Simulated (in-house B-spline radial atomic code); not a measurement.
**Lr⁶⁹⁺: excited configurations in jj coupling**

How much energy does it take to promote electrons of Lr⁶⁹⁺ to other shells? Each configuration is solved by itself and compared with the reference.

Program: in-house B-spline radial atomic code version 1. Level of theory: Dirac-Hartree-Fock, average of configuration, Fermi nucleus, basis-set limit. These are calculated values, not measurements, unless marked.

## 1. Starting point

```
element       : lawrencium (Z = 103)
charge        : +69
electrons     : 34
configuration : 1s2 2s2 2p6 3s2 3p6 3d10 4s2 4p-2 4p+2
Hamiltonian   : Dirac-Coulomb
nucleus       : Fermi, rms radius 5.947 fm
```

In configurations, a minus sign after the shell means j = l − 1/2 and a plus sign j = l + 1/2; the count of electrons follows.

Settings of the run:

```ini
Z = 103
electrons = 34.0
configuration = 1s2 2s2 2p6 3s2 3p6 3d10 4s2 4p-2 4p+2
hamiltonian = dirac
method = hf
spin_polarised = False
nucleus = fermi
rms_radius = 5.946506266393366
mass_number = 266
atomic_mass = 266.119874
speed_of_light = 137.035999084
```

This reference run was done before. Its total energy is -33395.343213 hartree, and its levels are (the highest eight at most):

```csv
orbital,occupation,energy (eV),<r> (bohr)
3s1/2,2,-12310.6,0.1214
3p1/2,2,-11883.3,0.1130
3p3/2,4,-10176.3,0.1327
3d3/2,4,-9542.70,0.1136
3d5/2,6,-9220.13,0.1191
4s1/2,2,-5951.10,0.2428
4p1/2,2,-5754.23,0.2373
4p3/2,2,-5168.93,0.2651
```

## 2. Run with 1s2 2s2 2p6 3s2 3p6 3d10 4s2 4p-2 4p+1 6f-1

Changes to the settings of step 1:

```diff
@@ -2,3 +2,3 @@
 electrons = 34.0
-configuration = 1s2 2s2 2p6 3s2 3p6 3d10 4s2 4p-2 4p+2
+configuration = 1s2 2s2 2p6 3s2 3p6 3d10 4s2 4p-2 4p+1 6f-1
 hamiltonian = dirac
```

Results of the run (chosen fields of its result record, rounded):

```text
{
  "status": "converged",
  "scf [iteration, energy, orbital gradient]": [
    [1, -33116.5563196, 15.2],
    [2, -33274.8808731, 1.48],
    [3, -33276.4496702, 0.663],
    [4, -33276.7614241, 0.298],
    [5, -33276.8373439, 0.0313],
    [6, -33276.8383108, 0.000133],
    [7, -33276.8383109, 4.99e-06],
    [8, -33276.8383109, 4.62e-08]
  ],
  "energy [hartree]": {"total": -33276.8383109, "kinetic": 45051.9553152, "nuclear": -83014.6939561, "coulomb": 5075.35796268, "exact_exchange": -389.457632642},
  "breit [hartree]": {"gaunt": 59.95359, "retardation": -5.935482, "frequency_dependence": -1.655261},
  "qed [hartree]": {"self_energy": 56.46612, "uehling": -17.10769, "wichmann_kroll": 1.01996},
  "recoil [hartree]": 0.03917887,
  "total_with_corrections [hartree]": -33184.0579013,
  "orbitals [hartree, bohr; first row names the columns]": [
    ["name", "occ", "eps", "<r>"],
    ["1s1/2", 2.0, -5836.4463, 0.01143],
    ["2s1/2", 2.0, -1282.7657, 0.046946],
    ["2p1/2", 2.0, -1247.5204, 0.037315],
    ["2p3/2", 4.0, -995.21084, 0.049071],
    ["3s1/2", 2.0, -454.49657, 0.12132],
    ["3p1/2", 2.0, -438.88357, 0.11297],
    ["3p3/2", 4.0, -375.97208, 0.1326],
    ["3d3/2", 4.0, -352.87314, 0.11347],
    ["3d5/2", 6.0, -340.94198, 0.11903],
    ["4s1/2", 2.0, -219.99853, 0.24226],
    ["4p1/2", 2.0, -213.00164, 0.23674],
    ["4p3/2", 1.0, -191.40647, 0.26434],
    ["6f5/2", 1.0, -71.429877, 0.64768]
  ],
  "sum_r [bohr^k]": {"-1": 806.3571, "1": 4.424727, "2": 1.141919},
  "energy_minus_base [hartree]": 118.504902,
  "energy_minus_base_with_corrections [hartree]": 118.277615
}
```

Run time: 0.33 s. Hardware: 1 thread, shared host.

energy_minus_base is the energy less that of the reference run.

## 3. 1s2 2s2 2p6 3s2 3p6 3d10 4s2 4p+3 7d-1

Changes to the settings of step 2:

```diff
@@ -2,3 +2,3 @@
 electrons = 34.0
-configuration = 1s2 2s2 2p6 3s2 3p6 3d10 4s2 4p-2 4p+1 6f-1
+configuration = 1s2 2s2 2p6 3s2 3p6 3d10 4s2 4p+3 7d-1
 hamiltonian = dirac
```

From the record:

```text
{
  "status": "converged",
  "scf [iteration, energy, orbital gradient]": [
    [1, -33055.7135364, 14.8],
    [2, -33214.7244346, 1.56],
    [3, -33216.2329968, 0.701],
    [4, -33216.5345752, 0.315],
    [5, -33216.6085854, 0.0317],
    [6, -33216.6094864, 0.000147],
    [7, -33216.6094864, 3.5e-06],
    [8, -33216.6094864, 3.98e-08]
  ],
  "energy [hartree]": {"total": -33216.6094864, "kinetic": 44858.6937395, "nuclear": -82717.814657, "coulomb": 5030.80293558, "exact_exchange": -388.291504399},
  "breit [hartree]": {"gaunt": 59.58532, "retardation": -5.939362, "frequency_dependence": -1.742942},
  "qed [hartree]": {"self_energy": 56.43112, "uehling": -17.06019, "wichmann_kroll": 1.01665},
  "recoil [hartree]": 0.03962116,
  "total_with_corrections [hartree]": -33124.2792716,
  "orbitals [hartree, bohr; first row names the columns]": [
    ["name", "occ", "eps", "<r>"],
    ["1s1/2", 2.0, -5838.6826, 0.01143],
    ["2s1/2", 2.0, -1284.3068, 0.046939],
    ["2p1/2", 2.0, -1248.7988, 0.037323],
    ["2p3/2", 4.0, -996.817, 0.049059],
    ["3s1/2", 2.0, -455.82646, 0.12123],
    ["3p1/2", 2.0, -439.83595, 0.11307],
    ["3p3/2", 4.0, -377.37769, 0.13246],
    ["3d3/2", 4.0, -354.07697, 0.11338],
    ["3d5/2", 6.0, -342.27931, 0.11895],
    ["4s1/2", 2.0, -220.8212, 0.24218],
    ["4p3/2", 3.0, -192.10832, 0.26402],
    ["7d3/2", 1.0, -54.466778, 0.92132]
  ],
  "sum_r [bohr^k]": {"-1": 803.4739, "1": 4.751021, "2": 1.649692},
  "energy_minus_base [hartree]": 178.733727,
  "energy_minus_base_with_corrections [hartree]": 178.056245
}
```

Wall time 0.29 s (1 thread, shared host).

## 4. 1s2 2s2 2p6 3s2 3p6 3d-3 3d+6 4s2 4p-2 4p+2 8f+1

Changes to the settings of step 3:

```diff
@@ -2,3 +2,3 @@
 electrons = 34.0
-configuration = 1s2 2s2 2p6 3s2 3p6 3d10 4s2 4p+3 7d-1
+configuration = 1s2 2s2 2p6 3s2 3p6 3d-3 3d+6 4s2 4p-2 4p+2 8f+1
 hamiltonian = dirac
```

From the record:

```text
{
  "status": "converged",
  "scf [iteration, energy, orbital gradient]": [
    [1, -32926.7714612, 15.4],
    [2, -33082.8253151, 1.44],
    [3, -33084.2008273, 0.651],
    [4, -33084.4777569, 0.294],
    [5, -33084.5464423, 0.0285],
    [6, -33084.5472222, 0.00013],
    [7, -33084.5472222, 4.39e-06],
    [8, -33084.5472222, 5.72e-08]
  ],
  "energy [hartree]": {"total": -33084.5472222, "kinetic": 44854.0061869, "nuclear": -82496.9088529, "coulomb": 4937.66546676, "exact_exchange": -379.310022942},
  "breit [hartree]": {"gaunt": 59.57474, "retardation": -5.914819, "frequency_dependence": -1.689716},
  "qed [hartree]": {"self_energy": 56.54947, "uehling": -17.11593, "wichmann_kroll": 1.020502},
  "recoil [hartree]": 0.03923922,
  "total_with_corrections [hartree]": -32992.0837353,
  "orbitals [hartree, bohr; first row names the columns]": [
    ["name", "occ", "eps", "<r>"],
    ["1s1/2", 2.0, -5841.6829, 0.011431],
    ["2s1/2", 2.0, -1288.1081, 0.046932],
    ["2p1/2", 2.0, -1252.6956, 0.037297],
    ["2p3/2", 4.0, -1000.6358, 0.049045],
    ["3s1/2", 2.0, -458.16051, 0.121],
    ["3p1/2", 2.0, -442.27928, 0.11266],
    ["3p3/2", 4.0, -379.50457, 0.13212],
    ["3d3/2", 3.0, -356.81877, 0.11297],
    ["3d5/2", 6.0, -344.90647, 0.11847],
    ["4s1/2", 2.0, -222.09615, 0.2413],
    ["4p1/2", 2.0, -214.92299, 0.23568],
    ["4p3/2", 2.0, -193.09698, 0.26311],
    ["8f7/2", 1.0, -39.650202, 1.2373]
  ],
  "sum_r [bohr^k]": {"-1": 801.3302, "1": 5.15056, "2": 2.449326},
  "energy_minus_base [hartree]": 310.795991,
  "energy_minus_base_with_corrections [hartree]": 310.251781
}
```

Wall time 0.37 s (1 thread, shared host).

## 5. Configuration 1s2 2s2 2p6 3s2 3p6 3d10 4s1 4p-1 4p+3 6f-1

Changes to the settings of step 4:

```diff
@@ -2,3 +2,3 @@
 electrons = 34.0
-configuration = 1s2 2s2 2p6 3s2 3p6 3d-3 3d+6 4s2 4p-2 4p+2 8f+1
+configuration = 1s2 2s2 2p6 3s2 3p6 3d10 4s1 4p-1 4p+3 6f-1
 hamiltonian = dirac
```

From the record:

```text
{
  "status": "converged",
  "scf [iteration, energy, orbital gradient]": [
    [1, -33065.5693033, 15.3],
    [2, -33224.6174546, 1.65],
    [3, -33226.2110192, 0.731],
    [4, -33226.5269082, 0.326],
    [5, -33226.6035736, 0.0346],
    [6, -33226.6045695, 0.00016],
    [7, -33226.6045695, 2.13e-06],
    [8, -33226.6045695, 2.12e-08]
  ],
  "energy [hartree]": {"total": -33226.6045695, "kinetic": 44864.2837832, "nuclear": -82755.3760893, "coulomb": 5048.84199709, "exact_exchange": -384.354260478},
  "breit [hartree]": {"gaunt": 59.72922, "retardation": -5.949367, "frequency_dependence": -1.734695},
  "qed [hartree]": {"self_energy": 56.18705, "uehling": -16.98566, "wichmann_kroll": 1.012963},
  "recoil [hartree]": 0.03930486,
  "total_with_corrections [hartree]": -33134.3057454,
  "orbitals [hartree, bohr; first row names the columns]": [
    ["name", "occ", "eps", "<r>"],
    ["1s1/2", 2.0, -5837.7351, 0.01143],
    ["2s1/2", 2.0, -1283.4941, 0.046947],
    ["2p1/2", 2.0, -1248.1854, 0.037319],
    ["2p3/2", 4.0, -996.0849, 0.049061],
    ["3s1/2", 2.0, -455.04904, 0.12136],
    ["3p1/2", 2.0, -439.33967, 0.11306],
    ["3p3/2", 4.0, -376.71032, 0.13248],
    ["3d3/2", 4.0, -353.47475, 0.11341],
    ["3d5/2", 6.0, -341.61742, 0.11897],
    ["4s1/2", 1.0, -220.71239, 0.24209],
    ["4p1/2", 1.0, -213.31677, 0.23645],
    ["4p3/2", 3.0, -191.40169, 0.26429],
    ["6f5/2", 1.0, -71.491769, 0.64715]
  ],
  "sum_r [bohr^k]": {"-1": 803.8365, "1": 4.472423, "2": 1.168984},
  "energy_minus_base [hartree]": 168.738644,
  "energy_minus_base_with_corrections [hartree]": 168.029771
}
```

Run time: 0.36 s. Hardware: 1 thread, shared host.

## 6. 1s2 2s2 2p6 3s2 3p-1 3p+4 3d10 4s2 4p-2 4p+2 7d+1

Changes to the settings of step 5:

```diff
@@ -2,3 +2,3 @@
 electrons = 34.0
-configuration = 1s2 2s2 2p6 3s2 3p6 3d10 4s1 4p-1 4p+3 6f-1
+configuration = 1s2 2s2 2p6 3s2 3p-1 3p+4 3d10 4s2 4p-2 4p+2 7d+1
 hamiltonian = dirac
```

From the record:

```text
{
  "status": "converged",
  "scf [iteration, energy, orbital gradient]": [
    [1, -32849.6363856, 15.0],
    [2, -33010.8638107, 1.84],
    [3, -33012.3788533, 0.816],
    [4, -33012.6821815, 0.363],
    [5, -33012.7567766, 0.0396],
    [6, -33012.7576732, 0.000208],
    [7, -33012.7576732, 4.28e-06],
    [8, -33012.7576732, 5.06e-08]
  ],
  "energy [hartree]": {"total": -33012.7576732, "kinetic": 44579.7260384, "nuclear": -82157.039381, "coulomb": 4940.49150222, "exact_exchange": -375.935832911},
  "breit [hartree]": {"gaunt": 58.81226, "retardation": -5.851932, "frequency_dependence": -1.721815},
  "qed [hartree]": {"self_energy": 56.34257, "uehling": -17.04676, "wichmann_kroll": 1.015512},
  "recoil [hartree]": 0.03965063,
  "total_with_corrections [hartree]": -32921.1681785,
  "orbitals [hartree, bohr; first row names the columns]": [
    ["name", "occ", "eps", "<r>"],
    ["1s1/2", 2.0, -5843.719, 0.011429],
    ["2s1/2", 2.0, -1288.0813, 0.046914],
    ["2p1/2", 2.0, -1252.6162, 0.037327],
    ["2p3/2", 4.0, -1000.5216, 0.049026],
    ["3s1/2", 2.0, -457.46115, 0.12103],
    ["3p1/2", 1.0, -442.80141, 0.11296],
    ["3p3/2", 4.0, -379.15134, 0.13213],
    ["3d3/2", 4.0, -355.95258, 0.113],
    ["3d5/2", 6.0, -344.49149, 0.11851],
    ["4s1/2", 2.0, -221.807, 0.24132],
    ["4p1/2", 2.0, -214.52389, 0.23552],
    ["4p3/2", 2.0, -192.82887, 0.26313],
    ["7d5/2", 1.0, -53.874852, 0.93211]
  ],
  "sum_r [bohr^k]": {"-1": 798.0294, "1": 4.846122, "2": 1.700594},
  "energy_minus_base [hartree]": 382.58554,
  "energy_minus_base_with_corrections [hartree]": 381.167338
}
```

It took 0.33 s on 1 thread, shared host.

## 7. 1s2 2s2 2p6 3s2 3p6 3d10 4s2 4p-1 4p+3

Changes to the settings of step 6:

```diff
@@ -2,3 +2,3 @@
 electrons = 34.0
-configuration = 1s2 2s2 2p6 3s2 3p-1 3p+4 3d10 4s2 4p-2 4p+2 7d+1
+configuration = 1s2 2s2 2p6 3s2 3p6 3d10 4s2 4p-1 4p+3
 hamiltonian = dirac
```

From the record:

```text
{
  "status": "converged",
  "scf [iteration, energy, orbital gradient]": [
    [1, -33214.8535373, 15.3],
    [2, -33372.000031, 1.63],
    [3, -33373.5721712, 0.724],
    [4, -33373.8839958, 0.322],
    [5, -33373.9597585, 0.0343],
    [6, -33373.9607358, 0.000153],
    [7, -33373.9607358, 4.23e-06],
    [8, -33373.9607358, 3.56e-08]
  ],
  "energy [hartree]": {"total": -33373.9607358, "kinetic": 45091.8189815, "nuclear": -83210.4188698, "coulomb": 5135.78327538, "exact_exchange": -391.14412279},
  "breit [hartree]": {"gaunt": 60.02824, "retardation": -5.987079, "frequency_dependence": -1.729276},
  "qed [hartree]": {"self_energy": 56.48814, "uehling": -17.0812, "wichmann_kroll": 1.018203},
  "recoil [hartree]": 0.03948516,
  "total_with_corrections [hartree]": -33281.1842243,
  "orbitals [hartree, bohr; first row names the columns]": [
    ["name", "occ", "eps", "<r>"],
    ["1s1/2", 2.0, -5834.2913, 0.01143],
    ["2s1/2", 2.0, -1280.6712, 0.04695],
    ["2p1/2", 2.0, -1245.1629, 0.037328],
    ["2p3/2", 4.0, -993.20668, 0.049074],
    ["3s1/2", 2.0, -452.79523, 0.12133],
    ["3p1/2", 2.0, -436.9068, 0.11314],
    ["3p3/2", 4.0, -374.40164, 0.13263],
    ["3d3/2", 4.0, -351.02009, 0.11353],
    ["3d5/2", 6.0, -339.22366, 0.1191],
    ["4s1/2", 2.0, -218.87147, 0.24281],
    ["4p1/2", 1.0, -211.84747, 0.23708],
    ["4p3/2", 3.0, -190.07353, 0.26497]
  ],
  "sum_r [bohr^k]": {"-1": 808.2568, "1": 4.073507, "2": 0.7622874},
  "energy_minus_base [hartree]": 21.3824773,
  "energy_minus_base_with_corrections [hartree]": 21.151292
}
```

It took 0.27 s on 1 thread, shared host.

## 8. The excitation energies

| net move | configuration | energy above the reference (eV) | with Breit, QED, recoil (eV) | largest <r> (bohr) |
| --- | --- | --- | --- | --- |
| 4p1/2 → 4p3/2 | 1s2 2s2 2p6 3s2 3p6 3d10 4s2 4p-1 4p+3 | 581.85 | 575.56 | 0.265 |
| 4p3/2 → 6f5/2 | 1s2 2s2 2p6 3s2 3p6 3d10 4s2 4p-2 4p+1 6f-1 | 3224.68 | 3218.50 | 0.648 |
| 4p1/2, 4s → 4p3/2, 6f5/2 | 1s2 2s2 2p6 3s2 3p6 3d10 4s1 4p-1 4p+3 6f-1 | 4591.61 | 4572.32 | 0.647 |
| 2×4p1/2 → 4p3/2, 7d3/2 | 1s2 2s2 2p6 3s2 3p6 3d10 4s2 4p+3 7d-1 | 4863.59 | 4845.16 | 0.921 |
| 3d3/2 → 8f7/2 | 1s2 2s2 2p6 3s2 3p6 3d-3 3d+6 4s2 4p-2 4p+2 8f+1 | 8457.19 | 8442.38 | 1.24 |
| 3p1/2 → 7d5/2 | 1s2 2s2 2p6 3s2 3p-1 3p+4 3d10 4s2 4p-2 4p+2 7d+1 | 10410.7 | 10372.1 | 0.932 |

At the bottom stands 4p1/2 → 4p3/2 (581.85 eV), at the top 3p1/2 → 7d5/2 (10410.7 eV). Koopmans' estimate of the ionisation threshold is 5168.93 eV; 2 configurations exceed it by over 2 % and could autoionise. These are averages over configurations, without correlation, not spectroscopic levels.
